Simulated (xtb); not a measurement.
**C3H6GaNO (GaMe2(NCO)) at GFN0-xTB**

What is the energy change on altering one bond length of C3H6GaNO (GaMe2(NCO)) at GFN0-xTB? 

Program for the calculation: xtb 6.7.1.

19 further runs of the same task are left out: 19 set aside as unsound or not needed.

## 1. The structure to begin with

The species is C3H6GaNO (12 atoms), meant as a singlet with charge 0. As SMILES, `[CH3][Ga]([CH3])[N]=C=O`. Geometry: a GFN2-xTB relaxation, a rough one for these elements and not checked as a minimum.

Bond lengths: Ga1–C2 2.036 Å, Ga1–C6 2.036 Å, Ga1–N10 1.857 Å, N10–C11 1.191 Å, C11–O12 1.160 Å, C2–H3 1.092 Å, C2–H4 1.092 Å, C2–H5 1.093 Å, C6–H7 1.092 Å, C6–H8 1.092 Å, C6–H9 1.093 Å. Some angles: C2–Ga1–C6 135.9°, C2–Ga1–N10 112.1°, C6–Ga1–N10 112.1°, Ga1–N10–C11 179.7°, N10–C11–O12 180.0°, Ga1–C2–H3 110.9°, Ga1–C2–H4 111.2°, Ga1–C2–H5 109.1°, Ga1–C6–H7 110.9°, Ga1–C6–H8 111.1°.

## 2. Energy and forces at GFN0-xTB

struc.tmol reads:

```
$coord
      0.169546227901      0.295175220667     -0.002343260395  ga
      3.976626273095     -0.259213732515     -0.026153809565  c
      4.831028145822      0.417175939272      1.727058499818  h
      4.866422716136      0.749163024847     -1.591716314772  h
      4.363887847815     -2.278008151453     -0.218735798925  h
     -2.177342440794      3.343586918607      0.000736993189  c
     -1.997761767171      4.413833309288     -1.755347699904  h
     -1.738982671664      4.617942628009      1.563634984560  h
     -4.128257897335      2.694390405753      0.188481283670  h
     -1.603281438655     -2.734036859847      0.023961727260  n
     -2.731145578877     -4.681645295670      0.038493721159  c
     -3.830777210796     -6.578382304219      0.051929673905  o
$end
```

Started as:

```sh
$ xtb struc.tmol --gfn0 --grad > out.txt 2> xtb.err
```

Output, shortened:

```text
* xtb version 6.7.1
[...]
[WARNING] Please study the warnings concerning your input carefully
-1- prog_main_parseArguments: The use of '--gfn0' is discouraged, please use '--gfn 0' next time
########################################################################
[...]
          :  # basis functions                  42          :
[...]
          :  # electrons                        32          :
[...]
 Zeroth order Hamiltonian       ...        0 min,  0.001 sec ( 11.551%)
[...]
         ::                     SUMMARY                     ::
         :::::::::::::::::::::::::::::::::::::::::::::::::::::
         :: total energy             -17.129047831522 Eh    ::
         :: gradient norm              0.108068763118 Eh/a0 ::
         :: HOMO-LUMO gap              4.080104660173 eV    ::
         ::.................................................::
         :: H0 energy                -17.202210156578 Eh    ::
         :: repulsion energy           0.238033897139 Eh    ::
         :: electrostat energy        -0.138887296223 Eh    ::
         :: -> Gsolv                   0.000000000000 Eh    ::
         ::    -> Gsasa                0.000000000000 Eh    ::
         ::    -> Gshift               0.000000000000 Eh    ::
         :: dispersion energy         -0.002959073329 Eh    ::
         :: short-range corr.         -0.023025202531 Eh    ::
         :: add. restraining           0.000000000000 Eh    ::
         :: total charge               0.000000000000 e     ::
         :::::::::::::::::::::::::::::::::::::::::::::::::::::
[...]
        16        2.0000           -0.4132355             -11.2447 (HOMO)
        17                         -0.2632944              -7.1646 (LUMO)
[...]
     #   Z          covCN         q      C6AA      α(0)
     1  31 ga       2.521     0.746   233.837    33.487
     2   6 c        3.626    -0.478    35.663     8.694
     3   1 h        0.924     0.133     1.514     1.924
     4   1 h        0.924     0.130     1.534     1.937
     5   1 h        0.924     0.167     1.285     1.773
     6   6 c        3.626    -0.478    35.661     8.694
     7   1 h        0.924     0.133     1.516     1.925
     8   1 h        0.924     0.130     1.533     1.936
     9   1 h        0.924     0.167     1.284     1.772
    10   7 n        1.717    -0.843    47.210    10.198
    11   6 c        1.774     0.757    17.585     6.771
    12   8 o        0.856    -0.563    25.143     6.728
[...]
     #   Z sym  total        # sym  WBO       # sym  WBO       # sym  WBO
 ---------------------------------------------------------------------------
     1  31 ga   2.337 --     6 c    0.776     2 c    0.776    10 n    0.593
     2   6 c    3.796 --     4 h    0.960     3 h    0.960     5 h    0.960
                             1 ga   0.776     6 c    0.109
     3   1 h    0.986 --     2 c    0.960
     4   1 h    0.986 --     2 c    0.960
     5   1 h    0.986 --     2 c    0.960
     6   6 c    3.796 --     8 h    0.960     7 h    0.960     9 h    0.960
                             1 ga   0.776     2 c    0.109
     7   1 h    0.986 --     6 c    0.960
     8   1 h    0.986 --     6 c    0.960
     9   1 h    0.986 --     6 c    0.960
    10   7 n    2.842 --    11 c    1.863     1 ga   0.593    12 o    0.332
    11   6 c    3.881 --    12 o    1.999    10 n    1.863
[...]
          | TOTAL ENERGY              -17.129047831522 Eh   |
          | GRADIENT NORM               0.108068763118 Eh/α |
          | HOMO-LUMO GAP               4.080104660173 eV   |
           -------------------------------------------------
[...]
```

Standard error:

```text
normal termination of xtb
```

It took 0.047 s on 1 thread of Intel Xeon Platinum 8259CL at 2.50GHz (Skylake/Cascade Lake), shared host.

## 3. The distorted shape

geom.xyz reads:

```xyz
12

Ga     0.075462     0.071229     0.138183
C      2.090082    -0.222141     0.125583
H      2.542212     0.135789     1.053343
H      2.560942     0.311469    -0.702877
H      2.295012    -1.290441     0.023673
C     -1.166458     1.684379     0.139813
H     -1.057170     2.335700    -0.928890
H     -0.934488     2.358739     0.966863
H     -2.198838     1.340839     0.239163
N     -0.862678    -1.531761     0.152103
C     -1.459518    -2.562391     0.159793
O     -2.041418    -3.566101     0.166903
```

Started as:

```sh
$ xtb geom.xyz --gfn 0 --grad --uhf 0 > run.log
```

Output, shortened:

```text
* xtb version 6.7.1
[...]
          :  # basis functions                  42          :
[...]
          :  # electrons                        32          :
[...]
 Zeroth order Hamiltonian       ...        0 min,  0.000 sec ( 12.940%)
[...]
         ::                     SUMMARY                     ::
         :::::::::::::::::::::::::::::::::::::::::::::::::::::
         :: total energy             -17.117213771662 Eh    ::
         :: gradient norm              0.134536456570 Eh/a0 ::
         :: HOMO-LUMO gap              4.072265866315 eV    ::
         ::.................................................::
         :: H0 energy                -17.177111475232 Eh    ::
         :: repulsion energy           0.224527882433 Eh    ::
         :: electrostat energy        -0.138640047168 Eh    ::
         :: -> Gsolv                   0.000000000000 Eh    ::
         ::    -> Gsasa                0.000000000000 Eh    ::
         ::    -> Gshift               0.000000000000 Eh    ::
         :: dispersion energy         -0.002964929164 Eh    ::
         :: short-range corr.         -0.023025202531 Eh    ::
         :: add. restraining           0.000000000000 Eh    ::
         :: total charge              -0.000000000000 e     ::
         :::::::::::::::::::::::::::::::::::::::::::::::::::::
[...]
        16        2.0000           -0.4135709             -11.2538 (HOMO)
        17                         -0.2639179              -7.1816 (LUMO)
[...]
          | TOTAL ENERGY              -17.117213771662 Eh   |
          | GRADIENT NORM               0.134536456570 Eh/α |
          | HOMO-LUMO GAP               4.072265866315 eV   |
           -------------------------------------------------
[...]
```

Standard error:

```text
normal termination of xtb
```

It took 0.042 s on 1 thread of Intel Xeon Platinum 8259CL at 2.50GHz (Skylake/Cascade Lake), shared host.

## 4. What came out

Level: GFN0-xTB.

```
                                                         quantity         value
                                        first shape: total energy  -17.12905 Eh
                                       first shape: dipole moment        2.50 D
                                         first shape: HOMO energy     -11.24 eV
                                         first shape: LUMO energy      -7.16 eV
                                       first shape: HOMO–LUMO gap       4.08 eV
                                   first shape: dispersion energy  -7.77 kJ/mol
                            first shape: largest force on an atom    4.631 eV/Å
                      first shape: mean polarisability (D4 model)    85.8 bohr³
                                    distorted shape: total energy  -17.11721 Eh
                                   distorted shape: dipole moment        2.38 D
                                     distorted shape: HOMO energy     -11.25 eV
                                     distorted shape: LUMO energy      -7.18 eV
                                   distorted shape: HOMO–LUMO gap       4.07 eV
                               distorted shape: dispersion energy  -7.78 kJ/mol
                        distorted shape: largest force on an atom    4.631 eV/Å
                  distorted shape: mean polarisability (D4 model)    86.1 bohr³
energy change with the C6–H7 bond stretched from 1.092 to 1.256 Å      0.322 eV
```

In words: With the C6–H7 bond stretched from 1.092 to 1.256 Å the energy rises by 0.32 eV (31.1 kJ/mol). The first shape isn't relaxed at this level, so the change isn't measured from a minimum. The largest force (first shape) is 4.63 eV/Å: the shape isn't a stationary point for this species at this level.
